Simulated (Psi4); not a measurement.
# InSiH4F (SMILES [F][InH][SiH3]): HF/3-21G

What is the vertical ionisation energy of InSiH4F at HF/3-21G? 

The calculation is run with Psi4 1.11.

2 further runs of the same task are left out: 2 set aside as unsound or not needed. Runs told in other sessions of the task aren't counted.

### 1 The structure to begin with

The species is InSiH4F (7 atoms), meant as a singlet with charge 0. SMILES: `[F][InH][SiH3]`. The shape is that of a PBE0-D4/def2-TZVP optimisation.

Bond lengths: F1–In2 1.968 Å, In2–Si3 2.558 Å, In2–H4 1.714 Å, Si3–H5 1.486 Å, Si3–H6 1.486 Å, Si3–H7 1.487 Å. Angles: F1–In2–Si3 109.2°, F1–In2–H4 109.4°, Si3–In2–H4 141.4°, In2–Si3–H5 109.2°, In2–Si3–H6 109.1°, In2–Si3–H7 111.4°, H5–Si3–H6 109.2°, H5–Si3–H7 109.0°, H6–Si3–H7 109.0°.

### 2 The energy at HF/3-21G

File calc.py:

```python
import psi4

psi4.set_memory(2200000000)
psi4.set_num_threads(1)
psi4.core.set_output_file('fh4insi.out', False)

mol = psi4.geometry("""
0 1
F     -0.196000    -2.340000     1.298800
In    -0.756000    -1.164900    -0.176800
Si     0.528000     1.043100    -0.028600
H     -1.937800    -1.965900    -1.125300
H      1.986000     0.765900    -0.108800
H      0.226000     1.696000     1.272200
H      0.149800     1.965800    -1.131400
units angstrom
symmetry c1
no_reorient
no_com
""")

psi4.set_options({
    'basis': '3-21G',
    'puream': True,
    'e_convergence': 1e-09,
    'd_convergence': 1e-08,
    'scf_type': 'pk',
})

E, wfn = psi4.energy('hf', return_wfn=True)
psi4.oeprop(wfn, 'QUADRUPOLE', 'LOWDIN_CHARGES', 'MAYER_INDICES', title='HF')
print('E =', round(E, 9))
```

The run is started by

```console
$ python calc.py
```

fh4insi.out, shortened:

```text
[...]
  Running in c1 symmetry.
[...]
  Nuclear repulsion =  339.372987194202381
[...]
  Multiplicity = 1
[...]
  Nalpha       = 38
  Nbeta        = 38
[...]
    Number of basis functions: 61
[...]
   @RHF iter   1: -6103.10133214170401   -3.92306e+00   9.61711e-03 ADIIS/DIIS
[...]
   @RHF iter  10: -6103.36802367575638   -2.27374e-11   9.05434e-09 DIIS
[...]
    Orbital Energies [Eh]
    ---------------------
    Doubly Occupied:
       1A   -991.718752     2A   -148.689441     3A   -138.120916
       4A   -138.119894     5A   -138.119703     6A    -68.289850
       7A    -29.573820     8A    -26.024039     9A    -25.116055
      10A    -25.111685    11A    -25.111202    12A    -17.516379
      13A    -17.515269    14A    -17.514503    15A    -17.511525
      16A    -17.511241    17A     -6.105544    18A     -5.020584
      19A     -4.200873    20A     -4.200741    21A     -4.200575
      22A     -3.493945    23A     -3.487610    24A     -3.485164
      25A     -1.428049    26A     -1.124214    27A     -1.119541
      28A     -1.118346    29A     -1.112992    30A     -1.108798
      31A     -0.736406    32A     -0.561445    33A     -0.519588
      34A     -0.511254    35A     -0.489903    36A     -0.489539
[...]
  @RHF Final Energy: -6103.36802367575638
   => Energetics <=
    Nuclear Repulsion Energy =            339.3729871942023806
    One-Electron Energy =               -9111.6506852201873699
    Two-Electron Energy =                2668.9096743502286699
    Total Energy =                      -6103.3680236757554667
[...]
 Multipole Moments:
 ------------------------------------------------------------------------------------
     Multipole            Electronic (a.u.)      Nuclear  (a.u.)        Total (a.u.)
 ------------------------------------------------------------------------------------
 L = 1.  Multiply by 2.5417464519 to convert [e a0] to [Debye]
 Dipole X            :         58.2275104          -58.5663921           -0.3388817
 Dipole Y            :        116.0886088         -115.4148341            0.6737747
 Dipole Z            :         -3.7644080            2.8956273           -0.8687807
 Magnitude           :                                                    1.1504751
 L = 2.  Multiply by 1.3450342976 to convert [e a0^2] to [Debye ang]
 Quadrupole XX       :       -176.7032524          142.9381723          -33.7650801
 Quadrupole XY       :       -219.7451749          217.8323908           -1.9127841
[...]
```

On the terminal:

```text
E = -6103.368023676
```

Wall time 1.4 s (1 thread of Intel Xeon 6975P-C (Granite Rapids), shared host); peak memory 0.21 GiB.

### 3 The doublet cation at the same level

File job.dat:

```
memory 2200 MB

molecule {
  1 2
  F
  In 1 R2
  Si 2 R3 1 A3
  H 2 R4 1 A4 3 D4
  H 3 R5 2 A5 4 D5
  H 3 R6 5 A6 2 D6
  H 3 R7 5 A7 6 D7

  R2 = 1.967703
  R3 = 2.558492
  A3 = 109.21526
  R4 = 1.714032
  A4 = 109.3978
  D4 = -179.99118
  R5 = 1.486283
  A5 = 109.16118
  D5 = -120.91742
  R6 = 1.48646
  A6 = 109.17416
  D6 = 119.22393
  R7 = 1.486801
  A7 = 108.98082
  D7 = 118.89951
  units angstrom
  symmetry c1
  no_reorient
  no_com
}

set {
  basis         3-21G
  reference     uhf
  puream        true
  e_convergence 1e-09
  d_convergence 1e-08
  scf_type      pk
  maxiter       100
}

e, wfn = energy('hf', return_wfn=True)
oeprop(wfn, 'LOWDIN_CHARGES', 'MAYER_INDICES', 'WIBERG_LOWDIN_INDICES', title='HF')
```

The run is started by

```console
$ psi4 -n 1 job.dat job.out
```

job.out, shortened:

```text
[...]
  Running in c1 symmetry.
[...]
  Nuclear repulsion =  339.373012357696723
[...]
  Multiplicity = 2
[...]
  Nalpha       = 38
  Nbeta        = 37
[...]
    Number of basis functions: 61
[...]
   @UHF iter   1: -6102.64556306024770   -3.46729e+00   1.00762e-02 DIIS/ADIIS
[...]
   @UHF iter  20: -6103.01632636697468    9.09495e-13   4.93257e-09 DIIS
[...]
   @S^2 Observed:                8.011652039E-01
[...]
    Orbital Energies [Eh]
    ---------------------
    Alpha Occupied:
       1A   -991.973684     2A   -148.943608     3A   -138.374950
       4A   -138.374912     5A   -138.373825     6A    -68.538326
       7A    -29.826755     8A    -26.240838     9A    -25.367934
      10A    -25.366875    11A    -25.363326    12A    -17.769047
      13A    -17.768670    14A    -17.766653    15A    -17.765545
      16A    -17.765029    17A     -6.356610    18A     -5.271947
      19A     -4.457619    20A     -4.449121    21A     -4.448998
      22A     -3.745898    23A     -3.741086    24A     -3.733056
      25A     -1.637196    26A     -1.379583    27A     -1.372159
      28A     -1.367312    29A     -1.361405    30A     -1.354249
      31A     -0.986102    32A     -0.789936    33A     -0.736728
      34A     -0.718074    35A     -0.711471    36A     -0.710809
[...]
  @UHF Final Energy: -6103.01632636697468
   => Energetics <=
    Nuclear Repulsion Energy =            339.3730123576967230
    One-Electron Energy =               -9093.2202444217728043
    Two-Electron Energy =                2650.8309056971006612
    Total Energy =                      -6103.0163263669746812
  UHF NO Occupations:
  HONO-2 :   36  A 1.9991844
  HONO-1 :   37  A 1.9754426
  HONO-0 :   38  A 1.0000000
  LUNO+0 :   39  A 0.0245574
  LUNO+1 :   40  A 0.0008156
[...]
 Multipole Moments:
 ------------------------------------------------------------------------------------
     Multipole            Electronic (a.u.)      Nuclear  (a.u.)        Total (a.u.)
 ------------------------------------------------------------------------------------
 L = 1.  Multiply by 2.5417464519 to convert [e a0] to [Debye]
 Dipole X            :          0.0016517           -0.0015491            0.0001027
 Dipole Y            :         11.4924736          -12.6058129           -1.1133393
 Dipole Z            :         -2.2966282            4.4020981            2.1054699
 Magnitude           :                                                    2.3817070
[...]
```

Wall time 1.6 s (1 thread of Intel Xeon 6975P-C (Granite Rapids), shared host); peak memory 0.21 GiB.

### 4 Outcome

At HF/3-21G:

| quantity | value |
| --- | --- |
| singlet InSiH4F: total energy | -6103.36802 Eh |
| singlet InSiH4F: dipole moment | 2.92 D |
| singlet InSiH4F: HOMO energy | -10.25 eV |
| singlet InSiH4F: LUMO energy | 0.68 eV |
| singlet InSiH4F: HOMO–LUMO gap | 10.93 eV |
| doublet cation: total energy | -6103.01633 Eh |
| doublet cation: HOMO energy (highest over α and β) | -17.26 eV |
| doublet cation: LUMO energy (lowest over α and β) | -8.90 eV |
| doublet cation: ⟨S²⟩ | 0.801 |
| vertical ionisation energy (to the doublet cation) | 9.570 eV |

Removing an electron at fixed nuclei costs 9.57 eV (923 kJ/mol). The negative HOMO energy of the first species, 10.25 eV, lies 0.68 eV above that difference. With no_com the log's rotational constants are taken about the origin, not the centre of mass, so they aren't the molecule's. Relativity is left out (singlet InSiH4F) although the molecule holds a heavy atom. Relativity is left out (doublet cation) although the molecule holds a heavy atom.
